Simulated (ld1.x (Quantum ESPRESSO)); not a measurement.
# Pseudopotential generation for Mn: ultrasoft, PBEsol

Aim: build the potential from the settings below, then test how well it stands in for the atom: other configurations, scattering, ghost states and the plane-wave cutoff that it needs.

Method: ld1.x (Quantum ESPRESSO) 7.5, PBEsol, scalar-relativistic.

### 1 Starting point

The settings as typed:

```
element                 : manganese (Mn, Z = 25)
type                    : ultrasoft
frozen core             : [Ne]
valence charge          : 15
reference configuration : 3s2 3p6 3d5 4s2 4p0
partial waves           : 3s (bound): rcut 1.30, rcutus 1.50 bohr; 4s (bound): rcut 1.30, rcutus 1.50 bohr; 3p (bound): rcut 1.30, rcutus 1.75 bohr; 4p (bound, empty): rcut 1.30, rcutus 1.75 bohr; 3d (bound): rcut 0.85, rcutus 1.10 bohr; 3d channel at 0.05 Ry: rcut 0.85, rcutus 1.10 bohr; 4f channel at 0.3 Ry: rcut 1.15, rcutus 1.35 bohr
local potential         : all-electron potential smoothed inside 1.00 bohr (lloc = -1)
core correction         : not asked for
augmentation charge     : PSQ, inside the norm-conserving radii
```

The nodes and maxima of the atom's own shells, from an earlier all-electron run, set the scale for the radii.

All-electron outer shells of the reference configuration (PBEsol, scalar-relativistic, ld1.x):

| shell | level (eV) | outermost node (bohr) | outermost maximum (bohr) |
| --- | --- | --- | --- |
| 2s | -743.11 | 0.08 | 0.23 |
| 2p | -629.76 | – | 0.19 |
| 3s | -85.64 | 0.34 | 0.74 |
| 3p | -54.48 | 0.31 | 0.75 |
| 3d | -6.79 | – | 0.76 |
| 4s | -5.12 | 1.05 | 2.51 |
| 4p | -1.35 | 1.16 | 3.38 |

### 2 Generating the potential

File Mn.in:

```
 &input
   title='Mn', zed=25., rel=1, dft='PBESOL', iswitch=3,
   config='[Ar] 3d5 4s2 4p0 4f-2',
   nld=4, rlderiv=1.90, eminld=-8.0, emaxld=5.0, deld=0.04
 /
 &inputp
   pseudotype=3, tm=.true., lloc=-1, rcloc=1.00,
   nlcc=.false.,
   which_augfun='PSQ', rmatch_augfun_nc=.true.,
   file_pseudopw='Mn.UPF', file_wfcaegen='ae.wfc', file_wfcncgen='nc.wfc', file_beta='beta', file_chi='chi', file_wfcusgen='us.wfc'
 /
7
3S  1  0   2.00   0.00  1.30  1.50  0.0
4S  2  0   2.00   0.00  1.30  1.50  0.0
3P  2  1   6.00   0.00  1.30  1.75  0.0
4P  3  1   0.00   0.00  1.30  1.75  0.0
3D  3  2   5.00   0.00  0.85  1.10  0.0
3D  3  2   0.00   0.05  0.85  1.10  0.0
4F  4  3  -2.00   0.30  1.15  1.35  0.0
 &test
   configts(1)='3s2 3p6 3d5 4s2 4p0'
 /
```

Started as:

```
ld1.x < Mn.in > Mn.out
```

Output in Mn.out (without the banner and most projector matrices):

```text
     Program LD1 v.7.5

     !!!!!!!!!!!!!!!!!!! WARNING !!!!!!!!!!!!!!!!!!!!!!!
     Message from routine ld1_readin:
     US requires at least two energies per channel 4F
     !!!!!!!!!!!!!!!!!!!!!!!!!!!!!!!!!!!!!!!!!!!!!!!!!!!
     --------------------------- All-electron run ----------------------------

     Mn
     scalar relativistic calculation

     atomic number is 25.00
     dft =PBESOL   lsd =0 sic =0 latt =0  beta=0.20 tr2=1.0E-14
     Exchange-correlation= PBESOL
                           (   1   4  10   8   0   0   0)
     mesh =1187 r(mesh) = 100.09544 a.u. xmin = -7.00 dx = 0.01250
     1 Ry =  13.60569312 eV, c = 137.03599908

     n l     nl                  e(Ry)          e(Ha)          e(eV)
     1 0     1S 1( 2.00)      -472.0547      -236.0274     -6422.6318
     2 0     2S 1( 2.00)       -54.6174       -27.3087      -743.1073
     2 1     2P 1( 6.00)       -46.2864       -23.1432      -629.7589
     3 0     3S 1( 2.00)        -6.2947        -3.1474       -85.6441
     3 1     3P 1( 6.00)        -4.0044        -2.0022       -54.4824
     3 2     3D 1( 5.00)        -0.4993        -0.2497        -6.7940
     4 0     4S 1( 2.00)        -0.3766        -0.1883        -5.1246
     4 1     4P 1( 0.00)        -0.0990        -0.0495        -1.3473

     final scf error:  8.7E-15 reached in  28 iterations

     Etot =   -2314.330920 Ry,   -1157.165460 Ha,  -31488.076280 eV

     Ekin =    2339.588539 Ry,    1169.794269 Ha,   31831.723693 eV
     Encl =   -5527.166570 Ry,   -2763.583285 Ha,  -75200.932189 eV
     Eh   =     974.781424 Ry,     487.390712 Ha,   13262.576924 eV
     Exc  =    -101.534313 Ry,     -50.767157 Ha,   -1381.444708 eV

     normalization and overlap integrals

     s(1S/1S) =  1.000000  <r> =   0.0609  <r2> =    0.0050  r(max) =   0.0400
     s(2S/2S) =  1.000000  <r> =   0.2797  <r2> =    0.0924  r(max) =   0.2331
     s(2P/2P) =  1.000000  <r> =   0.2473  <r2> =    0.0752  r(max) =   0.1885
     s(3S/3S) =  1.000000  <r> =   0.8522  <r2> =    0.8387  r(max) =   0.7361
     s(3P/3P) =  1.000000  <r> =   0.9048  <r2> =    0.9664  r(max) =   0.7547
     s(3D/3D) =  1.000000  <r> =   1.2237  <r2> =    2.0297  r(max) =   0.7642
     s(4S/4S) =  1.000000  <r> =   3.0808  <r2> =   11.0264  r(max) =   2.5058
     s(4P/4P) =  1.000000  <r> =   4.4782  <r2> =   24.1204  r(max) =   3.3825

     ------------------------ End of All-electron run ------------------------

     --------------------- Generating US pseudopotential ---------------------

      Generating local potential from pseudized AE potential:
      Matching radius rcloc =   1.0000

      Local pseudo, rcloc= 1.006 Estimated cut-off energy=    24.38 Ry
      Wfc-us  3S rcutus= 1.501  Estimated cut-off energy=    24.38 Ry
      Wfc-us  4S rcutus= 1.501  Estimated cut-off energy=    50.18 Ry
      Wfc-us  3P rcutus= 1.744  Estimated cut-off energy=    28.38 Ry
      Wfc-us  4P rcutus= 1.744  Estimated cut-off energy=    53.87 Ry
      Wfc-us  3D rcutus= 1.112  Estimated cut-off energy=    91.77 Ry
      Wfc-us  3D rcutus= 1.112  Estimated cut-off energy=    93.84 Ry
      Wfc-us  4F rcutus= 1.358  Estimated cut-off energy=    75.68 Ry

     Q pseudized with Bessel functions
     Expected ecutrho=     819.6546 due to l1=  2   l2=  3

     ------------------- End of pseudopotential generation -------------------

     [... the all-electron block is printed once more ...]


     Computing logarithmic derivative in   1.89154
     Computing logarithmic derivative in   1.89154
     Computing the partial wave expansion
     R is outside the sphere for l=    0 j= 0.00
     R is outside the sphere for l=    0 j= 0.00
     R is outside the sphere for l=    1 j= 0.00
     R is outside the sphere for l=    1 j= 0.00
     R is outside the sphere for l=    2 j= 0.00
     R is outside the sphere for l=    2 j= 0.00
     R is outside the sphere for l=    3 j= 0.00

     ---------------------- Testing the pseudopotential ----------------------

     Mn
     scalar relativistic calculation

     atomic number is 25.00   valence charge is 15.00
     dft =PBESOL   lsd =0 sic =0 latt =0  beta=0.20 tr2=1.0E-14
     mesh =1187 r(mesh) = 100.09544 xmin = -7.00 dx = 0.01250

     n l     nl             e AE (Ry)        e PS (Ry)    De AE-PS (Ry)
     1 0     3S   1( 2.00)       -6.29472       -6.29464       -0.00008
     2 1     3P   1( 6.00)       -4.00438       -4.00431       -0.00007
     3 2     3D   1( 5.00)       -0.49935       -0.49931       -0.00004
     2 0     4S   1( 2.00)       -0.37665       -0.37664       -0.00001
     3 1     4P   1( 0.00)       -0.09902       -0.09904        0.00001

     eps = 5.9E-15  iter = 20

     Etot =   -2314.330920 Ry,   -1157.165460 Ha,  -31488.076280 eV
     Etotps =  -209.274928 Ry,    -104.637464 Ha,   -2847.330443 eV

     Ekin =      62.199877 Ry,      31.099939 Ha,     846.272445 eV
     Encl =    -479.028237 Ry,    -239.514118 Ha,   -6517.511189 eV
     Ehrt =     176.255360 Ry,      88.127680 Ha,    2398.076335 eV
     Ecxc =     -22.098065 Ry,     -11.049033 Ha,    -300.659498 eV
     Epseu=      53.396138 Ry,      26.698069 Ha,     726.491464 eV

     ---------------------- End of pseudopotential test ----------------------
```

Wall time 1.5 s (1 thread of Neoverse-V2, shared host). (Generation and the later configuration tests together.)

Partial waves on a coarse radial grid (AE all-electron, PS pseudo):

```csv
r (bohr),4p AE,4p PS,3s AE,3s PS
0.088,-0.0819,0.0211,-0.0868,0.2479
0.175,-0.0996,0.0799,-0.6299,0.4813
0.262,-0.0405,0.1670,-0.4555,0.6924
0.350,0.0414,0.2697,0.0406,0.8739
0.438,0.1117,0.3704,0.5371,1.0162
0.525,0.1573,0.4526,0.9004,1.1142
0.612,0.1779,0.5051,1.1146,1.1683
0.700,0.1770,0.5206,1.2028,1.1801
0.788,0.1595,0.4966,1.1973,1.1530
0.875,0.1307,0.4385,1.1332,1.0942
0.962,0.0946,0.3547,1.0361,1.0112
1.050,0.0537,0.2551,0.9228,0.9112
1.138,0.0108,0.1522,0.8067,0.8034
1.225,-0.0319,0.0568,0.6965,0.6966
1.312,-0.0740,-0.0258,0.5948,0.5954
1.400,-0.1150,-0.0937,0.5027,0.5029
1.487,-0.1535,-0.1466,0.4227,0.4227
1.575,-0.1903,-0.1891,0.3527,0.3527
1.662,-0.2243,-0.2242,0.2935,0.2935
1.750,-0.2562,-0.2562,0.2429,0.2429
1.838,-0.2857,-0.2857,0.2003,0.2003
1.925,-0.3125,-0.3125,0.1651,0.1651
2.012,-0.3370,-0.3370,0.1358,0.1358
2.100,-0.3596,-0.3596,0.1112,0.1112
2.188,-0.3800,-0.3800,0.0909,0.0909
2.275,-0.3982,-0.3982,0.0744,0.0744
```

### 3 Transferability test

File Mn.test.in:

```
 &input
   title='Mn', zed=25., rel=1, dft='PBESOL', iswitch=2,
   config='[Ar] 3d5 4s2 4p0 4f-2'
 /
 &test
   file_pseudo='Mn.UPF', nconf=8,
   configts(1)='3s2 3p6 3d5 4s2 4p0',
   configts(2)='3s2 3p6 3d5 4s1 4p0',
   configts(3)='3s2 3p6 3d5 4s0 4p0',
   configts(4)='3s2 3p6 3d4 4s0 4p0',
   configts(5)='3s2 3p6 3d5.5 4s1.5 4p0',
   configts(6)='3s2 3p6 3d6 4s1 4p0',
   configts(7)='3s2 3p6 3d4 4s2 4p0',
   configts(8)='3s1 3p6 3d5 4s2 4p0'
 /
```

Started as:

```
ld1.x < Mn.test.in > Mn.test.out
```

Mn.test.out, the pseudopotential blocks:

```text
     ---------------------- Testing the pseudopotential ----------------------

     Mn
     scalar relativistic calculation

     atomic number is 25.00   valence charge is 15.00
     dft =PBESOL   lsd =0 sic =0 latt =0  beta=0.20 tr2=1.0E-14
     mesh =1187 r(mesh) = 100.09544 xmin = -7.00 dx = 0.01250

     n l     nl             e AE (Ry)        e PS (Ry)    De AE-PS (Ry)
     1 0     3S   1( 2.00)       -6.29472       -6.29464       -0.00008
     2 1     3P   1( 6.00)       -4.00438       -4.00432       -0.00006
     3 2     3D   1( 5.00)       -0.49935       -0.49931       -0.00004
     2 0     4S   1( 2.00)       -0.37665       -0.37664       -0.00001
     3 1     4P   1( 0.00)       -0.09902       -0.09904        0.00001

     eps = 9.4E-15  iter = 12

     Etot =   -2314.330920 Ry,   -1157.165460 Ha,  -31488.076280 eV
     Etotps =  -209.274928 Ry,    -104.637464 Ha,   -2847.330452 eV

     Ekin =      62.199876 Ry,      31.099938 Ha,     846.272421 eV
     Encl =    -479.028236 Ry,    -239.514118 Ha,   -6517.511181 eV
     Ehrt =     176.255360 Ry,      88.127680 Ha,    2398.076334 eV
     Ecxc =     -22.098065 Ry,     -11.049033 Ha,    -300.659498 eV
     Epseu=      53.396138 Ry,      26.698069 Ha,     726.491472 eV

     ---------------------- End of pseudopotential test ----------------------

     ---------------------- Testing the pseudopotential ----------------------

     Mn
     scalar relativistic calculation

     atomic number is 25.00   valence charge is 15.00
     dft =PBESOL   lsd =0 sic =0 latt =0  beta=0.20 tr2=1.0E-14
     mesh =1187 r(mesh) = 100.09544 xmin = -7.00 dx = 0.01250

     n l     nl             e AE (Ry)        e PS (Ry)    De AE-PS (Ry)
     1 0     3S   1( 2.00)       -6.89962       -6.89048       -0.00913  !
     2 1     3P   1( 6.00)       -4.61021       -4.60262       -0.00760  !
     3 2     3D   1( 5.00)       -1.09763       -1.09312       -0.00450
     2 0     4S   1( 1.00)       -0.87298       -0.87349        0.00051
     3 1     4P   1( 0.00)       -0.52585       -0.53146        0.00561  !

     eps = 6.9E-15  iter = 20

     Etot =   -2313.711153 Ry,   -1156.855577 Ha,  -31479.643927 eV
     Etotps =  -208.654832 Ry,    -104.327416 Ha,   -2838.893610 eV
     dEtot_ae =       0.619766 Ry
     dEtot_ps =       0.620096 Ry,   Delta E=      -0.000330 Ry

     Ekin =      61.741017 Ry,      30.870508 Ha,     840.029329 eV
     Encl =    -470.397352 Ry,    -235.198676 Ha,   -6400.082015 eV
     Ehrt =     167.655343 Ry,      83.827672 Ha,    2281.067152 eV
     Ecxc =     -21.763824 Ry,     -10.881912 Ha,    -296.111912 eV
     Epseu=      54.109984 Ry,      27.054992 Ha,     736.203835 eV

     ---------------------- End of pseudopotential test ----------------------

     ---------------------- Testing the pseudopotential ----------------------

     Mn
     scalar relativistic calculation

     atomic number is 25.00   valence charge is 15.00
     dft =PBESOL   lsd =0 sic =0 latt =0  beta=0.20 tr2=1.0E-14
     mesh =1187 r(mesh) = 100.09544 xmin = -7.00 dx = 0.01250

     n l     nl             e AE (Ry)        e PS (Ry)    De AE-PS (Ry)
     1 0     3S   1( 2.00)       -7.60106       -7.58445       -0.01661  !
     2 1     3P   1( 6.00)       -5.31193       -5.29760       -0.01432  !
     3 2     3D   1( 5.00)       -1.78459       -1.77569       -0.00890  !
     2 0     4S   1( 0.00)       -1.41309       -1.41379        0.00069
     3 1     4P   1( 0.00)       -1.00490       -1.01961        0.01471  !

     eps = 5.6E-15  iter = 39

     Etot =   -2312.571083 Ry,   -1156.285542 Ha,  -31464.132484 eV
     Etotps =  -207.514004 Ry,    -103.757002 Ha,   -2823.371852 eV
     dEtot_ae =       1.759837 Ry
     dEtot_ps =       1.760925 Ry,   Delta E=      -0.001088 Ry

     Ekin =      60.270408 Ry,      30.135204 Ha,     820.020678 eV
     Encl =    -460.222686 Ry,    -230.111343 Ha,   -6261.648628 eV
     Ehrt =     158.308693 Ry,      79.154347 Ha,    2153.899497 eV
     Ecxc =     -21.429514 Ry,     -10.714757 Ha,    -291.563398 eV
     Epseu=      55.559095 Ry,      27.779548 Ha,     755.920000 eV

     ---------------------- End of pseudopotential test ----------------------
```

5 tests gave no usable energy difference (3s2 3p6 3d4 4s0 4p0; 3s2 3p6 3d5.5 4s1.5 4p0; 3s2 3p6 3d6 4s1 4p0; 3s2 3p6 3d4 4s2 4p0; others); the test run stopped with "negative rho".

Energies count from the reference configuration 3s2 3p6 3d5 4s2 4p0; the error is all-electron less pseudo. The frozen-core shift comes from a second all-electron run, not shown, with the core orbitals held at their reference shape; it is that run's ΔE less the relaxed one.

| valence configuration | charge | ΔE all-electron (eV) | error AE − PS (meV) | frozen-core shift (meV) |
| --- | --- | --- | --- | --- |
| 3s2 3p6 3d5 4s1 4p0 | +1 | 8.432 | -4.5 | +0.8 |
| 3s2 3p6 3d5 4s0 4p0 | +2 | 23.944 | -15 | +2.1 |

### 4 Logarithmic derivatives

Taken from the files of the generation run. The phase is arctan(r·u′/u) with u = r·R, unwrapped, with energies in Ry. A pole is an energy at which the radial function vanishes at the test radius. The pseudo phase is shifted by a multiple of π to meet the all-electron one at the reference energy. Levels narrower than the energy grid can be missing from the poles. Left out: p, where the overlap operator is not positive , so their phases aren't trusted. The last column is the largest difference on the grid between −1 and +1 Ry.

```tsv
channel	radius (bohr)	reference (Ry)	poles AE	poles PS	window around the reference with phases within 0.05 rad (Ry)	largest difference near zero (rad)
s	1.89	-0.38	-6.14	-6.14	the whole range	0.000
d	1.89	-0.50	0.11	0.11	the whole range	0.000
f	1.89	0.30	none	none	the whole range	0.000
```

Phases (rad) along the scan:

```
E (Ry)    s AE    s PS    d AE    d PS
 -8.00   1.335   1.335   1.385   1.385
 -7.52   1.310   1.310   1.379   1.379
 -7.04   1.257   1.257   1.372   1.372
 -6.56   0.903   0.904   1.365   1.365
 -6.08  -1.613  -1.613   1.357   1.357
 -5.60  -1.730  -1.730   1.348   1.348
 -5.12  -1.771  -1.770   1.337   1.337
 -4.64  -1.798  -1.798   1.325   1.325
 -4.16  -1.822  -1.822   1.310   1.310
 -3.68  -1.846  -1.846   1.291   1.291
 -3.20  -1.873  -1.873   1.267   1.267
 -2.72  -1.905  -1.905   1.235   1.235
 -2.24  -1.945  -1.945   1.188   1.188
 -1.76  -1.996  -1.996   1.106   1.106
 -1.28  -2.065  -2.065   0.918   0.918
 -0.80  -2.164  -2.164   0.125   0.125
 -0.32  -2.319  -2.319  -1.266  -1.266
  0.16  -2.574  -2.574  -1.590  -1.590
  0.64  -2.992  -2.992  -1.718  -1.718
  1.12  -3.518  -3.518  -1.803  -1.803
  1.60  -3.936  -3.936  -1.881  -1.881
  2.08  -4.192  -4.191  -1.971  -1.971
  2.56  -4.346  -4.346  -2.092  -2.093
  3.04  -4.447  -4.446  -2.282  -2.283
  3.52  -4.516  -4.516  -2.616  -2.616
  4.00  -4.567  -4.567  -3.171  -3.169
  4.48  -4.607  -4.607  -3.748  -3.743
  4.96  -4.640  -4.639  -4.106  -4.101
```

### 5 Plane-wave convergence, by spherical Bessel functions

This step uses the generator's waves and projectors in a separate script. Basis: spherical Bessel functions vanishing at 20 bohr, q² up to the cutoff; potential fixed at the reference.

No cutoffs are read. The overlap operator is not positive in p (lowest eigenvalue -1.501), so the test is not defined there. The ghost test is not conclusive.

### 6 Summary of results

```
                                                quantity                                                value
                                                 cutoffs                                       not determined
                                            bound ghosts                                       not determined
                            largest test error (AE − PS)  -15 meV, for 3s2 3p6 3d5 4s0 4p0 (5 tests unsolved)
largest phase difference near zero energy, channels read                                            0.000 rad
         lowest eigenvalue of the overlap (Bessel basis)                                           -1.501 (p)
               density cutoff estimated by the generator                                               820 Ry
```

In words: The overlap operator is not positive definite in p, so a plane-wave run would break down once the basis is large enough. By total energies transferability is good where solved: the largest error is 15 meV on 23.9 eV, for 3s2 3p6 3d5 4s0 4p0. Freezing the core alone would shift it much less, so the error comes from the pseudisation. The test run broke off, so later configurations gave nothing; the verdict rests on few tests. No cutoffs are read. Ghosts could not be judged. Near zero energy the phases of the channels with partial waves that could be evaluated agree within 0.001 rad.
